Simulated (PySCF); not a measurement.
# C₆H₈F+: a tour of settings

Aim: see how C₆H₈F+ (`C[c+]1cc1[C@H](C)F`) answers to the choice of functional, basis, grid and SCF options, and what happens with inputs that are wrong on purpose.

Programs: PySCF 2.14.0, with density-fitted response routines of our own. Each step states its level of theory. These are calculated values for one molecule in the gas phase, unless marked as measured. Atoms are numbered from 0 throughout.

## Step 1: The starting structure

15 atoms, charge 1, multiplicity 1; geometry from: GFN2-xTB.

Bonds of the start (Å): C0–C1 1.43, C1–C2 1.38, C2–C3 1.38, C3–C4 1.45, C4–C5 1.53, C4–F6 1.37, C3–C1 1.41, C0–H7 1.09, C0–H8 1.09, C0–H9 1.10, C2–H10 1.07, C4–H11 1.10, C5–H12 1.09, C5–H13 1.09, C5–H14 1.09.

## Step 2: Spin-spin couplings: mPW1PW91/6-311G**

Job settings and geometry (Å):

```
{"job": {"kind": "j", "xc": "mPW1PW91", "basis": "6-311G**", "scf": {"level_shift": 0.3}}, "charge": 1, "multiplicity": 1}
C      2.579697    -0.208733     0.261645
C      1.346488     0.230351    -0.312398
C      0.611386     1.104211    -1.090905
C     -0.039375     0.055912    -0.480507
C     -1.243492    -0.695989    -0.162031
C     -2.295560     0.184154     0.524694
F     -0.906397    -1.752827     0.639823
H      3.429153     0.041540    -0.375085
H      2.553962    -1.272078     0.502304
H      2.725543     0.330380     1.205544
H      0.557365     1.963495    -1.721934
H     -1.658983    -1.122004    -1.091952
H     -2.605779     0.988780    -0.134354
H     -3.156990    -0.434930     0.762625
H     -1.901432     0.595728     1.450619
```

Level: mPW1PW91/6-311G** indirect spin-spin coupling, non-relativistic, gas phase.

The run is started by

```sh
$ OMP_NUM_THREADS=1 python probes_run.py task.json out
```

The driver reads the jobs from task.json and runs them one after another.

What it wrote:

```text
final grid: 121832 points
cycle   1  E = -332.8372955647  dE =  1.379e+00  |g| = 7.084e-01  |ddm| = 3.022e+00
cycle   2  E = -332.8997668846  dE = -6.247e-02  |g| = 6.213e-01  |ddm| = 1.105e+00
cycle   3  E = -332.9523637347  dE = -5.260e-02  |g| = 1.234e-01  |ddm| = 3.448e-01
cycle   4  E = -332.9560146190  dE = -3.651e-03  |g| = 2.328e-02  |ddm| = 1.336e-01
cycle   5  E = -332.9561398481  dE = -1.252e-04  |g| = 5.234e-03  |ddm| = 4.111e-02
cycle   6  E = -332.9561489876  dE = -9.140e-06  |g| = 2.537e-03  |ddm| = 1.193e-02
cycle   7  E = -332.9561510080  dE = -2.020e-06  |g| = 6.478e-04  |ddm| = 4.135e-03
cycle   8  E = -332.9561512746  dE = -2.667e-07  |g| = 2.887e-04  |ddm| = 1.765e-03
cycle   9  E = -332.9561513398  dE = -6.515e-08  |g| = 1.234e-04  |ddm| = 7.562e-04
cycle  10  E = -332.9561513567  dE = -1.689e-08  |g| = 5.875e-05  |ddm| = 3.448e-04
cycle  11  E = -332.9561513612  dE = -4.536e-09  |g| = 3.132e-05  |ddm| = 1.582e-04
cycle  12  E = -332.9561513624  dE = -1.237e-09  |g| = 1.634e-05  |ddm| = 6.971e-05
cycle  13  E = -332.9561513628  dE = -3.384e-10  |g| = 8.637e-06  |ddm| = 3.512e-05
level shift removed, Fock matrix diagonalised once more
converged SCF energy = -332.9561513628

Indirect spin-spin couplings (Hz)
  i      j    bonds     total        FC       PSO       DSO        SD
  0 C    1 C    1     54.823    57.536    -2.927     0.215         -
  0 C    2 C    2     -2.404    -1.703    -0.604    -0.098         -
  0 C    3 C    2     -2.034    -1.410    -0.557    -0.067         -
  0 C    4 C    3      0.102     0.151    -0.011    -0.038         -
  0 C    7 H    1    127.859   126.252     0.998     0.609         -
  0 C    8 H    1    130.428   128.870     0.934     0.623         -
  0 C    9 H    1    114.996   113.161     1.195     0.639         -
  0 C   10 H    3     -0.398    -0.212     0.196    -0.382         -
  0 C   11 H    4     -0.438    -0.370     0.182    -0.250         -
  1 C    2 C    1     28.205    33.483    -5.449     0.171         -
  1 C    3 C    1     18.929    23.812    -5.103     0.220         -
  1 C    4 C    2     -3.393    -2.621    -0.737    -0.035         -
  1 C    5 C    3      0.523     0.548     0.023    -0.048         -
  1 C    6 F    3      4.078     3.386     0.617    -0.000     0.075
  1 C    7 H    2     -7.269    -6.738    -0.386    -0.145         -
  1 C    8 H    2     -8.300    -7.702    -0.470    -0.127         -
  1 C    9 H    2     -8.509    -8.448     0.003    -0.064         -
  1 C   10 H    2      1.484     1.888     0.333    -0.737         -
  1 C   11 H    3      1.966     2.074     0.208    -0.316         -
  1 C   12 H    4      0.206     0.296     0.130    -0.220         -
  1 C   13 H    4      1.253     1.304     0.276    -0.327         -
  1 C   14 H    4     -0.172    -0.170     0.026    -0.028         -
  2 C    3 C    1     24.432    30.202    -5.956     0.186         -
  2 C    4 C    2     -0.229     0.455    -0.632    -0.052         -
  2 C    5 C    3      0.374     0.393     0.002    -0.021         -
  2 C    6 F    3      3.883     4.326    -0.717    -0.358     0.632
  2 C    7 H    3      3.514     3.785    -0.080    -0.191         -
  2 C    8 H    3      8.674     8.927     0.232    -0.485         -
  2 C    9 H    3      1.249     1.326     0.228    -0.305         -
  2 C   10 H    1    236.202   237.273    -1.755     0.684         -
  2 C   11 H    3      0.534     0.651     0.080    -0.197         -
  2 C   12 H    4      0.324     0.418    -0.177     0.082         -
  3 C    4 C    1     58.578    61.167    -2.918     0.329         -
  3 C    5 C    2      0.673     0.837    -0.209     0.045         -
  3 C    6 F    2     21.969    27.190    -4.785     0.102    -0.538
  3 C    7 H    3      6.893     7.110     0.189    -0.405         -
  3 C    8 H    3      3.776     4.037    -0.183    -0.077         -
  3 C    9 H    3      0.811     0.866     0.185    -0.240         -
  3 C   10 H    2      0.470     1.008     0.152    -0.690         -
  3 C   11 H    2     -1.499    -1.346    -0.227     0.074         -
  3 C   12 H    3      0.387     0.498    -0.249     0.138         -
  3 C   13 H    3     12.065    12.063     0.372    -0.371         -
  3 C   14 H    3      3.722     3.596    -0.045     0.171         -
  4 C    5 C    1     30.698    31.219    -0.769     0.248         -
  4 C    6 F    1   -237.138  -276.346    19.513     0.894    18.801
  4 C    7 H    4     -0.286    -0.227     0.200    -0.259         -
  4 C    8 H    4      0.310     0.358     0.001    -0.048         -
  4 C    9 H    4     -0.603    -0.541     0.094    -0.156         -
  4 C   10 H    3     -1.027    -0.863     0.091    -0.255         -
  4 C   11 H    1    146.303   145.385    -0.327     1.244         -
  4 C   12 H    2      1.169     1.091     0.077     0.002         -
  4 C   13 H    2     -6.865    -6.780    -0.095     0.011         -
  4 C   14 H    2     -7.022    -6.924    -0.083    -0.015         -
  5 C    6 F    2     17.741    16.280     0.188    -0.079     1.353
  5 C    8 H    5      0.258     0.292     0.120    -0.154         -
  5 C    9 H    5      0.769     0.797     0.069    -0.097         -
  5 C   10 H    4     -0.357    -0.339     0.112    -0.130         -
  5 C   11 H    2     -6.185    -6.076     0.024    -0.133         -
  5 C   12 H    1    120.584   118.945     0.963     0.677         -
  5 C   13 H    1    130.867   129.433     0.764     0.671         -
  5 C   14 H    1    123.000   121.410     0.886     0.704         -
  6 F    7 H    5      0.333     0.451     0.707    -0.792    -0.032
  6 F   10 H    4      3.752     3.701     1.052    -1.407     0.406
  6 F   11 H    2     45.242    41.671     8.436    -0.935    -3.930
  6 F   12 H    3     35.368    37.140     0.545    -2.044    -0.273
  6 F   13 H    3      5.451     4.492     1.589    -0.148    -0.482
  6 F   14 H    3      6.065     5.371     1.378    -0.259    -0.425
  7 H    8 H    2     -9.238    -8.917     2.691    -3.012         -
  7 H    9 H    2    -21.176   -20.946     2.347    -2.577         -
  7 H   10 H    4      0.781     0.919     0.589    -0.726         -
  7 H   11 H    5      1.341     1.513     0.784    -0.956         -
  7 H   13 H    6     -0.266    -0.102     0.816    -0.980         -
  8 H    9 H    2    -20.378   -20.154     2.326    -2.550         -
  8 H   11 H    5     -0.366    -0.239     0.475    -0.602         -
  8 H   12 H    6     -0.169    -0.021     0.689    -0.837         -
  8 H   13 H    6      0.220     0.356     0.584    -0.720         -
  9 H   10 H    4     -2.037    -1.837     1.013    -1.213         -
  9 H   11 H    5      1.220     1.431     0.983    -1.194         -
  9 H   13 H    6      0.198     0.329     0.582    -0.713         -
 10 H   11 H    4     -1.010    -0.905     0.692    -0.797         -
 11 H   12 H    3      2.201     2.209     0.267    -0.274         -
 11 H   13 H    3      7.203     7.241     0.225    -0.263         -
 11 H   14 H    3     11.189    11.651     2.328    -2.790         -
 12 H   13 H    2    -14.941   -14.695     2.404    -2.651         -
 12 H   14 H    2    -13.510   -13.290     2.408    -2.628         -
 13 H   14 H    2    -13.535   -13.334     2.282    -2.483         -
```

Run time: 23 s. Hardware: 1 thread of Intel Xeon 6975P-C, shared host; peak memory 0.81 GiB.

This basis has no tight s functions, so the Fermi-contact terms are rough.

Beyond four bonds or across contacts, the largest of 1 Hz or more: H7–H11 1.3 Hz, H9–H11 1.2 Hz.

A choice of the couplings up to four bonds, sorted by the number of bonds, with means over like pairs; isotopes 13C, 19F, 1H:

| pair | bonds | J (Hz) | Fermi contact (Hz) | dihedral (°) |
| --- | --- | --- | --- | --- |
| C4–F6 | 1 | -237.1 | -276.3 | – |
| C2–H10 | 1 | 236.2 | 237.3 | – |
| C4–H11 | 1 | 146.3 | 145.4 | – |
| C5–H12 | 1 | 124.8 | 123.3 | – |
| C0–H7 | 1 | 124.4 | 122.8 | – |
| C3–C4 | 1 | 58.6 | 61.2 | – |
| C0–C1 | 1 | 54.8 | 57.5 | – |
| C4–C5 | 1 | 30.7 | 31.2 | – |
| C1–C2 | 1 | 28.2 | 33.5 | – |
| F6–H11 | 2 | 45.2 | 41.7 | – |
| C3–F6 | 2 | 22.0 | 27.2 | – |
| C5–F6 | 2 | 17.7 | 16.3 | – |
| H7–H8 | 2 | -16.9 | -16.7 | – |
| H12–H13 | 2 | -14.0 | -13.8 | – |
| C1–H7 | 2 | -8.0 | -7.6 | – |
| C5–H11 | 2 | -6.2 | -6.1 | – |
| C4–H12 | 2 | -4.2 | -4.2 | – |
| C1–C4 | 2 | -3.4 | -2.6 | – |
| F6–H12 | 3 | 15.6 | 15.7 | – |
| H11–H12 | 3 | 6.9 | 7.0 | – |
| C3–H12 | 3 | 5.4 | 5.4 | – |
| C2–H7 | 3 | 4.5 | 4.7 | – |
| C1–F6 | 3 | 4.1 | 3.4 | -3 |
| C2–F6 | 3 | 3.9 | 4.3 | -179 |
| C3–H7 | 3 | 3.8 | 4.0 | – |
| C1–H11 | 3 | 2.0 | 2.1 | -119 |
| C4–H10 | 3 | -1.0 | -0.9 | -3 |
| F6–H10 | 4 | 3.8 | 3.7 | – |
| H10–H11 | 4 | -1.0 | -0.9 | – |

Means hide unlike values in this fixed geometry: H7–H8 from -21.2 to -9.2 Hz; C4–H12 from -7.0 to 1.2 Hz; F6–H12 from 5.5 to 35.4 Hz. They hold only if the pairs exchange fast.

The spin-dipole term was solved for some atoms only; pairs without it lack that part.

## Step 3: Nuclear shieldings: B97-D/pcSseg-1

Settings changed since step 2:

```diff
@@ -1,2 +1,2 @@
-{"job": {"kind": "j", "xc": "mPW1PW91", "basis": "6-311G**", "scf": {"level_shift": 0.3}}, "charge": 1, "multiplicity": 1}
+{"job": {"kind": "nmr", "xc": "B97-D", "basis": "pcSseg-1", "pop": true, "scf": {"aux": "def2-qzvpp-jkfit"}}, "charge": 1, "multiplicity": 1}
 C      2.579697    -0.208733     0.261645
```

Level: GIAO B97-D/pcSseg-1 NMR shielding, non-relativistic, gas phase.

What it wrote:

```text
final grid: 121832 points
cycle   1  E = -332.6054289118  dE =  1.068e+00  |g| = 6.344e-01  |ddm| = 3.521e+00
cycle   2  E = -332.4366659584  dE =  1.688e-01  |g| = 1.156e+00  |ddm| = 2.169e+00
cycle   3  E = -332.6812073151  dE = -2.445e-01  |g| = 1.467e-01  |ddm| = 1.389e+00
cycle   4  E = -332.6851509013  dE = -3.944e-03  |g| = 5.448e-02  |ddm| = 1.657e-01
cycle   5  E = -332.6857432496  dE = -5.923e-04  |g| = 1.938e-02  |ddm| = 5.349e-02
cycle   6  E = -332.6858288531  dE = -8.560e-05  |g| = 6.670e-03  |ddm| = 2.294e-02
cycle   7  E = -332.6858396410  dE = -1.079e-05  |g| = 1.477e-03  |ddm| = 6.870e-03
cycle   8  E = -332.6858401145  dE = -4.735e-07  |g| = 3.263e-04  |ddm| = 1.808e-03
cycle   9  E = -332.6858401391  dE = -2.465e-08  |g| = 1.283e-04  |ddm| = 4.347e-04
cycle  10  E = -332.6858401426  dE = -3.445e-09  |g| = 3.805e-05  |ddm| = 1.317e-04
cycle  11  E = -332.6858401426  dE = -6.139e-11  |g| = 3.730e-05  |ddm| = 6.886e-05
cycle  12  E = -332.6858401430  dE = -3.303e-10  |g| = 4.117e-06  |ddm| = 3.532e-05
converged SCF energy = -332.6858401430

GIAO shielding tensors (ppm)
atom      isotropic    diamagn.    paramagn.     s11        s22        s33       span
  0 C      166.039     250.396     -84.357    144.246    172.051    181.820     37.574
  1 C       -1.407     262.898    -264.304   -140.163    -52.426    188.369    328.532
  2 C       18.852     254.432    -235.579    -84.636    -45.753    186.946    271.582
  3 C       -5.174     254.930    -260.104   -147.841    -45.952    178.271    326.112
  4 C       88.792     242.528    -153.736     56.628     79.115    130.631     74.003
  5 C      158.311     248.755     -90.443    133.341    161.308    180.285     46.944
  6 F      367.579     475.091    -107.513    339.698    369.359    393.679     53.981
  7 H       28.077      24.371       3.706     23.696     26.286     34.248     10.552
  8 H       27.798      28.905      -1.107     23.000     27.311     33.082     10.082
  9 H       28.412      27.194       1.218     25.006     25.515     34.714      9.708
 10 H       22.166      33.682     -11.516     19.649     22.918     23.931      4.283
 11 H       24.850      27.207      -2.357     21.626     24.666     28.257      6.630
 12 H       29.969      28.772       1.197     25.847     27.882     36.178     10.331
 13 H       28.994      26.592       2.402     25.262     26.739     34.982      9.721
 14 H       29.730      30.366      -0.636     26.424     28.529     34.238      7.814
```

It took 22 s on 1 thread of Intel Xeon 6975P-C, shared host; peak memory 0.67 GiB.

Shifts follow as δ = σ(reference) − σ, with reference shieldings (ppm) from runs at the same level and on the same kind of geometry: ¹H TMS 31.85, ¹³C TMS 181.8, ¹⁹F CFCl3 148.0. The references are single molecules in the gas phase, so shifts against H2O, NH3, PH3, H3PO4 or CFCl3 are not on the usual liquid scales and can be off by tens of ppm. Atoms listed in one row are averaged.

```csv
atoms,σ (ppm),δ (ppm)
C3,-5.2,186.9
C1,-1.4,183.2
C2,18.9,162.9
C4,88.8,93.0
C5,158.3,23.5
C0,166.0,15.7
H10,22.17,9.68
H11,24.85,7.00
"H7, H8, H9",28.10,3.75
"H12, H13, H14",29.56,2.28
F6,367.6,-219.6
```

Charges from the same density, by scheme (e):

```
atoms  Mulliken    IAO  Hirshfeld  ESP fit
   C0     -0.05  -0.44      -0.04    -0.48
   C1     -0.04   0.21       0.15     0.34
   C2      0.10   0.01       0.11    -0.08
   C3      0.06   0.16       0.12     0.09
   C4      0.19   0.17       0.10     0.27
   C5     -0.18  -0.41      -0.07    -0.37
   F6     -0.28  -0.29      -0.08    -0.21
```

Mayer bond orders: C0–C1 1.24, C1–C2 1.16, C2–C3 1.19, C3–C4 1.01, C4–C5 1.04, C4–F6 0.92, C3–C1 1.15.

Ring of atoms C1, C2, C3: NICS(0) -23.8, NICS(1) -13.4, NICS(1)zz -23.2 ppm (means of both faces).

In rings of three or four atoms NICS is ruled by the nearby σ bonds, so it says little on aromaticity.

Orbitals, density, ELF and potential are computed afterwards from the orbital file.

Frontier orbitals at B97-D/pcSseg-1, with the share of their density that lies nearest to each atom:

| orbital | energy (eV) | lies on |
| --- | --- | --- |
| HOMO | -12.65 | F6 53 %; H11 13 %; C4, C5 about 10 % each |
| LUMO | -7.75 | C2 46 %; C3 23 %; H10 12 % |

ELF in a plane through or near 8 of the atoms.

Ten even steps from '0' (0.00) to '9' (1.00):
```
0000000000000000000000000000
0000000000000000000000000000
0000000000000000000000000000
0000000000289810000000000000
0000000000899970000000000000
0000000001799960000000000000
0000000002587751000440000000
0000011005853684003894000000
0000899326775766202672000000
0004999868138238566432100000
0003999758779778348568720000
0000245786223114445279950000
0000005999300157761039710000
0000007999500378685000000000
0000002998100147764000000000
0000000000000001110000000000
0000000000000000000000000000
0000000000000000000000000000
0000000000000000000000000000
0000000000000000000000000000
```
The map spans 12.1 Å across and 10.3 Å up, centred on the molecule. Atoms in the plane (x, y in Å): C1 (-1.4, 0.3), C2 (-0.7, 1.5), C3 (0.0, 0.3), C4 (1.2, -0.4), F6 (1.0, -1.7), H7 (-3.4, 0.1), H8 (-2.5, -1.4), H10 (-0.7, 2.6).

log10 of the density (e/Å³) in the same plane.

Values, 10 rows by 14 columns:
```
-4.0 -4.0 -4.0 -4.0 -4.0 -4.0 -4.0 -4.0 -4.0 -4.0 -4.0 -4.0 -4.0 -4.0
-4.0 -4.0 -4.0 -4.0 -4.0 -3.3 -2.9 -3.4 -4.0 -4.0 -4.0 -4.0 -4.0 -4.0
-4.0 -4.0 -4.0 -4.0 -2.9 -1.4 -0.5 -1.5 -2.9 -3.7 -3.8 -4.0 -4.0 -4.0
-4.0 -4.0 -3.7 -3.0 -1.9 -0.6  0.3 -0.6 -2.0 -2.1 -2.0 -3.0 -4.0 -4.0
-4.0 -3.4 -1.8 -0.9 -0.8  0.1  0.2  0.2 -0.8 -0.8 -0.8 -2.1 -3.4 -4.0
-4.0 -3.1 -1.3  0.0  0.1  0.0  0.0  0.1  0.7  0.1 -0.4 -1.4 -2.9 -4.0
-4.0 -3.8 -2.4 -1.0  0.2 -1.1 -1.7 -0.4  0.7 -0.7 -1.3 -1.8 -3.2 -4.0
-4.0 -4.0 -3.4 -2.1 -1.5 -2.2 -2.4 -0.8  0.0 -1.1 -2.7 -3.5 -4.0 -4.0
-4.0 -4.0 -4.0 -4.0 -3.9 -4.0 -4.0 -3.3 -2.8 -3.5 -4.0 -4.0 -4.0 -4.0
-4.0 -4.0 -4.0 -4.0 -4.0 -4.0 -4.0 -4.0 -4.0 -4.0 -4.0 -4.0 -4.0 -4.0
```
The map spans 12.1 Å across and 10.3 Å up, centred on the molecule. Atoms in the plane (x, y in Å): C1 (-1.4, 0.3), C2 (-0.7, 1.5), C3 (0.0, 0.3), C4 (1.2, -0.4), F6 (1.0, -1.7), H7 (-3.4, 0.1), H8 (-2.5, -1.4), H10 (-0.7, 2.6).

On the surface of density 0.002 e/bohr³ the electrostatic potential runs from 2.54 V near F6 to 5.87 V near C1.

[end of part 1 of 2]
